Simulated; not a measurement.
# 12 CO in a periodic box: molecular dynamics

The plan is to see how the packed molecules move, order and perhaps react. The start is relaxed first. Runs: 300 steps of 1 fs under a Langevin thermostat at 500 K; 400 steps of 1 fs under a Langevin thermostat at 500 K. The molecules were packed at random to 0.802 g/cm³.

All numbers below are computed with an electronic-structure code (DFT PBE+D3(BJ), plane waves, PAW, scalar-relativistic, no spin polarisation).

## 1. The starting structure

The cell holds 24 atoms (C12O12): a = 8.862 Å, b = 8.862 Å, c = 8.862 Å, α = 90.00°, β = 90.00°, γ = 90.00°.

Its coordinates follow in the input file.

## 2. Relaxing the start

input.yaml

```yaml
crystal:
  lattice:
    - [8.862095, 0.0, 0.0]
    - [0.0, 8.862095, 0.0]
    - [0.0, 0.0, 8.862095]
  atoms:
    - { symbol: O, position: [0.6382677, 0.0220041, 0.9596707] }
    - { symbol: C, position: [0.6806583, 0.1412497, 0.9308134] }
    - { symbol: O, position: [0.7549019, 0.9281342, 0.5247775] }
    - { symbol: C, position: [0.8607788, 0.9934869, 0.5617682] }
    - { symbol: O, position: [0.7834842, 0.5424934, 0.1959543] }
    - { symbol: C, position: [0.6984874, 0.4664053, 0.134024] }
    - { symbol: O, position: [0.8460881, 0.6992227, 0.8341967] }
    - { symbol: C, position: [0.9297071, 0.7824992, 0.7801403] }
    - { symbol: O, position: [0.4230993, 0.0286315, 0.5891705] }
    - { symbol: C, position: [0.3016325, -0.0145111, 0.6044597] }
    - { symbol: O, position: [0.1562773, 0.4430064, 0.8253591] }
    - { symbol: C, position: [0.1211681, 0.4909649, 0.7099618] }
    - { symbol: O, position: [0.059838, 0.2137745, 0.3293851] }
    - { symbol: C, position: [0.1304341, 0.2183247, 0.2205518] }
    - { symbol: O, position: [0.4183246, 0.8049498, 0.912775] }
    - { symbol: C, position: [0.2982229, 0.854192, 0.9128455] }
    - { symbol: O, position: [0.688245, 0.2472186, 0.3185853] }
    - { symbol: C, position: [0.5589118, 0.2408919, 0.3276462] }
    - { symbol: O, position: [0.4809523, 0.6575451, 0.4695639] }
    - { symbol: C, position: [0.44195, 0.7219178, 0.3638086] }
    - { symbol: O, position: [0.4236331, 0.4663017, 0.0401908] }
    - { symbol: C, position: [0.3089295, 0.5246626, 0.0571113] }
    - { symbol: O, position: [0.6811035, 0.8154589, 0.2167011] }
    - { symbol: C, position: [0.6763666, 0.7773354, 0.0927117] }
basis:
  ecutwfc: 420.0
kpoints:
  mp_grid: { grid: [1, 1, 1] }
hamiltonian:
  xc: pbe
  dispersion: d3bj
scf:
  occupations: { method: fermi_dirac, width: 0.05 }
  lower_state_search: "off"
relax:
  f_tol: 0.3
  max_steps: 15
  adjacent_minimum: "off"
```

Launch:

```bash
$ dft run input.yaml --threads 1 --pin off --max-ram 3072MiB --backend cpu --events-out ev --progress --plain --runs-dir out
```

What it wrote (excerpt; [...] marks lines left out):

```text
Warning: RAYON_NUM_THREADS=1 ignored (pool sized by the plan → 1); use --threads N
[...]
Pseudopotentials: kind: paw
Pseudopotential: O, paw, valence charge 6, recommended cutoff 420 eV (normal), O.paw
Pseudopotential: C, paw, valence charge 4, recommended cutoff 420 eV (normal), C.paw
Functional definition: PBE
[...]
Crystal: 24 atoms, lattice volume = 696.000 Å³
Basis set: ecut = 420 eV, 13613 PW (Γ), exchange–correlation on 120×120×120 points (8 copies of the dense FFT grid, shifted against one another)
Bands: 84, of which v1, the nominal top of the filled ones, is band 60 counted from 1 (59 counted from 0)
Symmetry: 1 space group operations
Space group: P1 (ITA 1), of the structure as read, at distance tolerance 8.9e-5 Å
k-points: 1
[...]
SCF iter   1: F=—  HF=-9798.846875 eV  |F-HF|=—  |Δ(HF+E_count)|=         —  Δρ=6.39e-3  dr2=2.27e-1  ethr=1.77e-3  ⟨swp⟩=9.0  Hψ=375  notcnv=0
[...]
relax step   1: F+E_penalty+E_count = -9798.83585036 eV  Δ(F+E_penalty+E_count) = +0.000e0 eV  max|allowed force component| = 1.950e0 eV/Å  Δτ_max = 0.0000 Å  (6 SCF iters, dr2 threshold 1.00e-4 eV, accepted)
[...]
relax step   4: F+E_penalty+E_count = -9800.10595083 eV  Δ(F+E_penalty+E_count) = -2.230e-1 eV  max|allowed force component| = 8.553e-1 eV/Å  Δτ_max = 0.2000 Å  (7 SCF iters, dr2 threshold 1.00e-4 eV, accepted)
[...]
relax step   5: F+E_penalty+E_count = -9800.24932717 eV  Δ(F+E_penalty+E_count) = -1.434e-1 eV  max|allowed force component| = 4.788e-1 eV/Å  Δτ_max = 0.2000 Å  (7 SCF iters, dr2 threshold 1.00e-4 eV, accepted)
[...]
```

## 3. The log goes on: start relaxed

The log, continued:

```text
relax step   6: F+E_penalty+E_count = -9800.34429164 eV  Δ(F+E_penalty+E_count) = -9.496e-2 eV  max|allowed force component| = 4.552e-1 eV/Å  Δτ_max = 0.2000 Å  (11 SCF iters, accepted)
preconditioner: auto → Resta (q_TF=auto, 2.035 Å⁻¹)  ε∞=3.1  [insulator: Δε(μ)=5.829 eV  Ē_g=9.614 eV  σ=0.050 eV  W_gap=1.00  n_scr=92 (ndim 8)  ℏωp=13.8 eV  f_vac=0.375  D(μ)=0.00/eV (n_scr^D=0)  ε∞_Penn≈3.1]
relax step   7: F+E_penalty+E_count = -9800.39490574 eV  Δ(F+E_penalty+E_count) = -5.061e-2 eV  max|allowed force component| = 9.313e-1 eV/Å  Δτ_max = 0.1944 Å  (11 SCF iters, accepted)
preconditioner: auto → Resta (q_TF=auto, 2.035 Å⁻¹)  ε∞=3.1  [insulator: Δε(μ)=5.874 eV  Ē_g=9.584 eV  σ=0.050 eV  W_gap=1.00  n_scr=92 (ndim 8)  ℏωp=13.8 eV  f_vac=0.372  D(μ)=0.00/eV (n_scr^D=0)  ε∞_Penn≈3.1]
relax step   8: F+E_penalty+E_count = -9800.40488783 eV  Δ(F+E_penalty+E_count) = -9.982e-3 eV  max|allowed force component| = 1.384e0 eV/Å  Δτ_max = 0.1293 Å  (6 SCF iters, dr2 threshold 1.00e-4 eV, accepted)
preconditioner: auto → Resta (q_TF=auto, 2.035 Å⁻¹)  ε∞=3.0  [insulator: Δε(μ)=5.924 eV  Ē_g=9.670 eV  σ=0.050 eV  W_gap=1.00  n_scr=92 (ndim 8)  ℏωp=13.8 eV  f_vac=0.373  D(μ)=0.00/eV (n_scr^D=0)  ε∞_Penn≈3.0]
relax step   9: F+E_penalty+E_count = -9800.48827384 eV  Δ(F+E_penalty+E_count) = -8.339e-2 eV  max|allowed force component| = 1.974e-1 eV/Å  Δτ_max = 0.2000 Å  (7 SCF iters, dr2 threshold 1.00e-4 eV, accepted)
preconditioner: auto → Resta (q_TF=auto, 2.035 Å⁻¹)  ε∞=3.0  [insulator: Δε(μ)=5.891 eV  Ē_g=9.668 eV  σ=0.050 eV  W_gap=1.00  n_scr=92 (ndim 8)  ℏωp=13.8 eV  f_vac=0.372  D(μ)=0.00/eV (n_scr^D=0)  ε∞_Penn≈3.0]
relax step  10: F+E_penalty+E_count = -9800.48828013 eV  Δ(F+E_penalty+E_count) = -6.295e-6 eV  max|allowed force component| = 1.979e-1 eV/Å  Δτ_max = 0.0000 Å  (4 SCF iters, accepted)
preconditioner: auto → Resta (q_TF=auto, 2.035 Å⁻¹)  ε∞=3.1  [insulator: Δε(μ)=5.868 eV  Ē_g=9.616 eV  σ=0.050 eV  W_gap=1.00  n_scr=92 (ndim 8)  ℏωp=13.8 eV  f_vac=0.372  D(μ)=0.00/eV (n_scr^D=0)  ε∞_Penn≈3.1]
relax step  11: F+E_penalty+E_count = -9800.48063856 eV  Δ(F+E_penalty+E_count) = +7.642e-3 eV  max|allowed force component| = 1.350e0 eV/Å  Δτ_max = 0.1991 Å  (11 SCF iters, rejected (line search))
preconditioner: auto → Resta (q_TF=auto, 2.035 Å⁻¹)  ε∞=3.0  [insulator: Δε(μ)=5.938 eV  Ē_g=9.664 eV  σ=0.050 eV  W_gap=1.00  n_scr=92 (ndim 8)  ℏωp=13.8 eV  f_vac=0.370  D(μ)=0.00/eV (n_scr^D=0)  ε∞_Penn≈3.0]
relax step  12: F+E_penalty+E_count = -9800.50275643 eV  Δ(F+E_penalty+E_count) = -1.448e-2 eV  max|allowed force component| = 3.055e-1 eV/Å  Δτ_max = 0.0968 Å  (11 SCF iters, accepted)
preconditioner: auto → Resta (q_TF=auto, 2.035 Å⁻¹)  ε∞=3.1  [insulator: Δε(μ)=5.941 eV  Ē_g=9.629 eV  σ=0.050 eV  W_gap=1.00  n_scr=92 (ndim 8)  ℏωp=13.8 eV  f_vac=0.371  D(μ)=0.00/eV (n_scr^D=0)  ε∞_Penn≈3.1]
relax step  13: F+E_penalty+E_count = -9800.50257070 eV  Δ(F+E_penalty+E_count) = +1.857e-4 eV  max|allowed force component| = 8.465e-1 eV/Å  Δτ_max = 0.0975 Å  (7 SCF iters, dr2 threshold 9.33e-5 eV, rejected (line search))
preconditioner: auto → Resta (q_TF=auto, 2.035 Å⁻¹)  ε∞=3.0  [insulator: Δε(μ)=5.922 eV  Ē_g=9.668 eV  σ=0.050 eV  W_gap=1.00  n_scr=92 (ndim 8)  ℏωp=13.8 eV  f_vac=0.370  D(μ)=0.00/eV (n_scr^D=0)  ε∞_Penn≈3.0]
relax step  14: F+E_penalty+E_count = -9800.51195717 eV  Δ(F+E_penalty+E_count) = -9.201e-3 eV  max|allowed force component| = 2.006e-1 eV/Å  Δτ_max = 0.0476 Å  (10 SCF iters, accepted)
Free energy (F): -9800.511957 eV
Harris-Foulkes:  -9800.511957 eV  (|F-HF|=3.63e-8)
Internal energy: -9800.511957 eV  (E = F + TS)
E sigma→0 (E₀):  -9800.511957 eV
Fermi energy:    -2.180394 eV
--- Per-component energies (eV) ---
  E_band       = -1406.926354
  E_kinetic    = 3038.330741
  E_local      = -10632.075216  (includes V_loc(G=0)·N_el)
  E_nonlocal   = 934.158458
  E_hartree    = 3759.118563
  E_xc         = -1407.149834
  E_vxc        = -1766.687639  (∫ρ·V_xc dr)
  E_paw        = -3079.826663  (= ΣΔE_a)
  E_vpaw       = -498.918047  (= ΣTr[D̂ρ^β])
[...]
  E_aug_tail   = 0.029337  (compensation charges beyond the density's cutoff)
  E_ewald      = -2412.028465
  E_disp       = -1.068878  (pairwise vdW)
  E_smearing   = -0.000000  (= −TS)
  E_closure    = -0.000000  (closes the sum)
  Σ components = -9800.511957   (vs F -9800.511957, Δ=0.00e0)
--- Forces (eV/Å), atoms counted from 1 ---
  atom   1  O      0.03587186     0.06904291    -0.07106428
  atom   2  C     -0.04577888    -0.05490962     0.06709755
  atom   3  O      0.04301785     0.03672565     0.01460185
  atom   4  C     -0.02949548    -0.03430216    -0.01134391
  atom   5  O     -0.05396260    -0.10368027    -0.08046358
  atom   6  C      0.05955665     0.10724677     0.07899215
  atom   7  O      0.08778963     0.04208702    -0.01541171
  atom   8  C     -0.09615852    -0.05018625     0.00587189
  atom   9  O      0.03210698     0.02148121     0.01161086
  atom  10  C     -0.03567854    -0.03015562    -0.01303142
  atom  11  O     -0.00663383     0.02097384    -0.05725473
  atom  12  C      0.01264255    -0.02805270     0.05043642
  atom  13  O      0.14945641     0.00802730    -0.19720844
  atom  14  C     -0.14497258    -0.00892242     0.20064853
  atom  15  O     -0.14869059     0.02210892     0.07869860
  atom  16  C      0.14357179    -0.02180231    -0.06586188
  atom  17  O     -0.07215884     0.01094422    -0.00374871
  atom  18  C      0.07580910    -0.00776717     0.00417833
  atom  19  O     -0.04758283     0.05755629    -0.09052914
  atom  20  C      0.04791353    -0.06471461     0.09511302
  atom  21  O     -0.11596381     0.02841524     0.02778785
  atom  22  C      0.10817528    -0.02777946    -0.02424885
  atom  23  O      0.01624992    -0.06150729    -0.11364866
  atom  24  C     -0.01503655     0.06928375     0.10875128
  max |Σ_I F_I| component: 1.13e-4 eV/Å
--- Relaxed structure (14 steps of the walk, 12 accepted, 0 SCFs on fresh bases) ---
  F+E_penalty+E_count = -9800.51195717 eV   max|allowed force component| = 2.006e-1 eV/Å
  atoms:
    - { symbol: O, position: [0.603343968759813, 0.1599149567926999, 0.9358439128362717] }
    - { symbol: C, position: [0.6455389643821267, 0.2323576471652453, 0.8388345334396855] }
    - { symbol: O, position: [0.7980952713946753, 0.9647243801109295, 0.5606199843576198] }
    - { symbol: C, position: [0.8853357411683559, 1.0485516808839395, 0.6029601633284599] }
    - { symbol: O, position: [0.9009936385576105, 0.5447373961667167, 0.2128047218035229] }
    - { symbol: C, position: [0.8636951867325843, 0.4501611049989774, 0.1346856585034995] }
    - { symbol: O, position: [0.8397510552551376, 0.6317849529402423, 0.7911002763830735] }
    - { symbol: C, position: [0.9557263925626841, 0.6858856988682234, 0.7846863363850731] }
    - { symbol: O, position: [0.3751723947476947, 0.042554293938794965, 0.6140421019836876] }
    - { symbol: C, position: [0.27617648733842926, -0.03049192764411125, 0.5784013565438116] }
    - { symbol: O, position: [0.17537635664459542, 0.33729530576934824, 0.7402608992345074] }
    - { symbol: C, position: [0.14620000089272472, 0.3926411649684703, 0.6284052326050205] }
    - { symbol: O, position: [0.08010668884790495, 0.17288497847120668, 0.2959951418316822] }
    - { symbol: C, position: [0.1571582626644118, 0.18084846893212003, 0.19362679956894516] }
    - { symbol: O, position: [0.3218969013358457, 0.870399563286959, 0.948721995234272] }
    - { symbol: C, position: [0.20900763604650263, 0.8789879747084061, 1.0091272395295952] }
    - { symbol: O, position: [0.6447474080453895, 0.2493185076147148, 0.35919948102878857] }
    - { symbol: C, position: [0.517291330235367, 0.25766540139012484, 0.3493162859275673] }
    - { symbol: O, position: [0.4613586521032537, 0.607637162622412, 0.5083639629467448] }
    - { symbol: C, position: [0.4160353588970355, 0.6679922136520611, 0.40471820347678233] }
    - { symbol: O, position: [0.4281358253056843, 0.48020566412315935, 0.03299758215527634] }
    - { symbol: C, position: [0.30404026942285617, 0.4999179800287982, 0.05864589341443629] }
    - { symbol: O, position: [0.6662579861014347, 0.8995724542685004, 0.22008466849416866] }
    - { symbol: C, position: [0.6900203225578831, 0.8406131759420615, 0.10873006898750763] }
```

Run time: 40 s. Hardware: 1 thread of AMD EPYC 7B13 (Zen 3), shared host; peak memory 0.6 GiB.

Relaxation path:

```csv
step,energy from step 1 (eV/cell),largest force component (eV/Å)
1,0.0000,1.9495
2,-0.6825,1.7572
3,-1.0471,1.2747
4,-1.2701,0.8553
5,-1.4135,0.4788
6,-1.5084,0.4552
7,-1.5591,0.9313
8,-1.5690,1.3840
9,-1.6524,0.1974
10,-1.6524,0.1979
11x,-1.6448,1.3496
12,-1.6669,0.3055
13x,-1.6667,0.8465
14,-1.6761,0.2006
```

Step 1 is the start. Step 10 solves the same geometry again. 2 steps were tried and not accepted (marked x).

The atom that moved most is C6, by 1.47 Å.

## 4. Run 1

300 steps of 1 fs under a Langevin thermostat at 500 K, from the relaxed start.

input.yaml

```yaml
crystal:
  lattice:
    - [8.862095, 0.0, 0.0]
    - [0.0, 8.862095, 0.0]
    - [0.0, 0.0, 8.862095]
  atoms:
    - { symbol: O, position: [0.60334397, 0.15991496, 0.93584391] }
    - { symbol: C, position: [0.64553896, 0.23235765, 0.83883453] }
    - { symbol: O, position: [0.79809527, 0.96472438, 0.56061998] }
    - { symbol: C, position: [0.88533574, 1.04855168, 0.60296016] }
    - { symbol: O, position: [0.90099364, 0.5447374, 0.21280472] }
    - { symbol: C, position: [0.86369519, 0.4501611, 0.13468566] }
    - { symbol: O, position: [0.83975106, 0.63178495, 0.79110028] }
    - { symbol: C, position: [0.95572639, 0.6858857, 0.78468634] }
    - { symbol: O, position: [0.37517239, 0.04255429, 0.6140421] }
    - { symbol: C, position: [0.27617649, -0.03049193, 0.57840136] }
    - { symbol: O, position: [0.17537636, 0.33729531, 0.7402609] }
    - { symbol: C, position: [0.1462, 0.39264116, 0.62840523] }
    - { symbol: O, position: [0.08010669, 0.17288498, 0.29599514] }
    - { symbol: C, position: [0.15715826, 0.18084847, 0.1936268] }
    - { symbol: O, position: [0.3218969, 0.87039956, 0.948722] }
    - { symbol: C, position: [0.20900764, 0.87898797, 1.00912724] }
    - { symbol: O, position: [0.64474741, 0.24931851, 0.35919948] }
    - { symbol: C, position: [0.51729133, 0.2576654, 0.34931629] }
    - { symbol: O, position: [0.46135865, 0.60763716, 0.50836396] }
    - { symbol: C, position: [0.41603536, 0.66799221, 0.4047182] }
    - { symbol: O, position: [0.42813583, 0.48020566, 0.03299758] }
    - { symbol: C, position: [0.30404027, 0.49991798, 0.05864589] }
    - { symbol: O, position: [0.66625799, 0.89957245, 0.22008467] }
    - { symbol: C, position: [0.69002032, 0.84061318, 0.10873007] }
basis:
  ecutwfc: 420.0
kpoints:
  mp_grid: { grid: [1, 1, 1] }
hamiltonian:
  xc: pbe
  dispersion: d3bj
scf:
  occupations: { method: fermi_dirac, width: 0.05 }
  lower_state_search: "off"
md:
  timestep: 1
  n_steps: 300
  ensemble: nvt_langevin
  temperature: 500.0
  initial_velocities: maxwell_boltzmann
  seed: 498114
  friction: 0.02
```

Launch:

```bash
$ dft run input.yaml --threads 1 --pin off --max-ram 3072MiB --backend cpu --events-out ev --progress --plain --runs-dir out
```

What it wrote (excerpt; [...] marks lines left out):

```text
Warning: md: disabling space-group detection — thermal motion breaks the input geometry's symmetry, so no spatial operation reduces the k-mesh or symmetrises the density; time reversal is kept, so that k and −k are solved as one point where they differ and the mesh holds both, and exact [...]
Warning: RAYON_NUM_THREADS=1 ignored (pool sized by the plan → 1); use --threads N
[...]
[... 4 set-up lines as earlier in the session ...]
[...]
Crystal: 24 atoms, lattice volume = 696.000 Å³
Basis set: ecut = 420 eV, 13613 PW (Γ), exchange–correlation on 120×120×120 points (8 copies of the dense FFT grid, shifted against one another)
Bands: 84, of which v1, the nominal top of the filled ones, is band 60 counted from 1 (59 counted from 0)
[... 1 set-up line as earlier in the session ...]
k-points: 1
[...]
SCF iter   1: F=—  HF=-9800.520286 eV  |F-HF|=—  |Δ(HF+E_count)|=         —  Δρ=7.04e-3  dr2=2.48e-1  ethr=1.77e-3  ⟨swp⟩=9.0  Hψ=375  notcnv=0
[...]
md step     0: t =     0.00 fs  T =   479.2 K  F+E_penalty+E_count = -9800.51195721 eV  E_kin = 1.486490 eV  (10 SCF iters)
[...]
md step     5: t =     5.00 fs  T =   434.9 K  F+E_penalty+E_count = -9800.34690691 eV  E_kin = 1.349156 eV  (7 SCF iters)
md step     6: t =     6.00 fs  T =   458.0 K  F+E_penalty+E_count = -9800.37639805 eV  E_kin = 1.420741 eV  (7 SCF iters)
```

## 5. More of the same log: dynamics from the start

Output, continued (excerpt; [...] marks lines left out):

```text
md step     7: t =     7.00 fs  T =   489.1 K  F+E_penalty+E_count = -9800.40674369 eV  E_kin = 1.517195 eV  (7 SCF iters)
[...]
md step    23: t =    23.00 fs  T =   494.4 K  F+E_penalty+E_count = -9800.32889410 eV  E_kin = 1.533875 eV  (7 SCF iters)
[...]
md step    39: t =    39.00 fs  T =   414.1 K  F+E_penalty+E_count = -9800.24499119 eV  E_kin = 1.284779 eV  (7 SCF iters)
[...]
md step    55: t =    55.00 fs  T =   380.9 K  F+E_penalty+E_count = -9800.12534237 eV  E_kin = 1.181703 eV  (7 SCF iters)
[...]
md step    71: t =    71.00 fs  
[...]
md step   300: t =   300.00 fs  T =   537.8 K  F+E_penalty+E_count = -9799.76495088 eV  E_kin = 1.668260 eV  (9 SCF iters)
SCF converged after 9 iterations
Free energy (F): -9799.764951 eV
[...]
E sigma→0 (E₀):  -9799.764951 eV
Fermi energy:    -2.078518 eV
[...]
--- Forces (eV/Å), atoms counted from 1 ---
  atom   1  O      0.29325071    -0.46097932     0.32387788
  atom   2  C     -0.30107415     0.46804661    -0.68425037
  atom   3  O     -0.17326819    -0.19081945     0.11375956
  atom   4  C      0.06082343     0.20495300    -0.10248146
  atom   5  O      3.72733550    -1.54060217     0.68109037
  atom   6  C     -3.86429143     1.62466441    -0.61320750
  atom   7  O     -3.84494769    -0.28953823    -2.33255132
  atom   8  C      3.73005083     0.45513926     2.37777958
[...]
--- MD trajectory: 300 steps, t = 0.0 → 300.0 fs ---
  final state: T = 537.8 K   F+E_penalty+E_count = -9799.76495088 eV   E_kin = 1.668260 eV
```

Run time: 13 min. Hardware: 1 thread of AMD EPYC 7B13 (Zen 3), shared host; peak memory 0.64 GiB.

## 6. The trajectory

The trajectory, every 12 steps (energies from step 0); msd is the mean square displacement from the start, the centre of mass held:

```csv
time (fs),T (K),potential energy change (meV/atom),msd O (Å²),msd C (Å²)
0.0,479,0.0,0.000,0.000
12.0,498,4.5,0.011,0.011
24.0,498,7.8,0.040,0.041
36.0,361,14.2,0.079,0.076
48.0,396,15.7,0.123,0.108
60.0,387,19.2,0.172,0.145
72.0,443,24.7,0.228,0.182
84.0,424,19.7,0.288,0.210
96.0,485,24.6,0.338,0.237
108.0,423,29.2,0.374,0.254
120.0,389,30.9,0.414,0.278
132.0,422,31.9,0.465,0.305
144.0,500,29.4,0.504,0.323
156.0,604,27.5,0.549,0.346
168.0,678,27.2,0.602,0.382
180.0,614,26.9,0.677,0.441
192.0,477,27.2,0.777,0.509
204.0,544,31.9,0.884,0.571
216.0,516,27.4,0.989,0.633
228.0,518,28.4,1.059,0.712
240.0,476,30.8,1.117,0.780
252.0,493,28.8,1.168,0.831
264.0,420,34.7,1.240,0.857
276.0,459,38.5,1.335,0.916
288.0,537,36.5,1.404,0.953
300.0,538,31.1,1.476,1.038
```

time (fs), T (K) and a bar:
```
      0.0        479 ###########
     13.0        487 ############
     26.0        433 #######
     39.0        414 #####
     52.0        357 
     65.0        454 #########
     78.0        443 ########
     91.0        430 ######
    104.0        420 ######
    117.0        373 #
    130.0        421 ######
    143.0        513 ##############
    157.0        645 ##########################
    170.0        695 ##############################
    183.0        564 ##################
    196.0        476 ###########
    209.0        642 #########################
    222.0        462 #########
    235.0        476 ###########
    248.0        507 #############
    261.0        399 ####
    274.0        548 #################
    287.0        503 #############
    300.0        538 ################
```

Pair distribution over the second half of the run:

```csv
r (Å),g O–O,g O–C,g C–C
0.68,0.00,0.00,0.00
0.84,0.00,0.00,0.00
1.00,0.00,2.53,0.00
1.16,0.00,19.54,0.00
1.32,0.00,0.02,0.00
1.48,0.00,0.00,0.00
1.64,0.00,0.00,0.00
1.80,0.00,0.00,0.00
1.96,0.00,0.00,0.00
2.12,0.00,0.00,0.00
2.28,0.00,0.00,0.00
2.44,0.03,0.00,0.00
2.60,0.54,0.03,0.02
2.76,0.43,0.21,0.16
2.92,0.43,0.38,0.28
3.08,0.95,0.80,0.95
3.24,1.27,1.23,1.08
3.40,1.04,1.09,2.20
3.56,1.24,1.55,1.43
3.72,1.11,1.86,1.21
3.88,1.27,1.26,1.11
4.04,0.98,1.19,1.12
4.20,1.43,1.14,1.90
4.36,1.89,1.21,1.32
```

First peaks of g(r) (not always the tallest), and, where a minimum follows, the mean number of second-named atoms round a first-named one up to the next minimum:

```csv
pair,peak (Å),height,minimum (Å),neighbours
O–O,3.16,1.3,-,-
O–C,1.16,19.5,1.40,1.0
C–C,3.40,2.2,-,-
```

(Continued in part 2 of 2.)
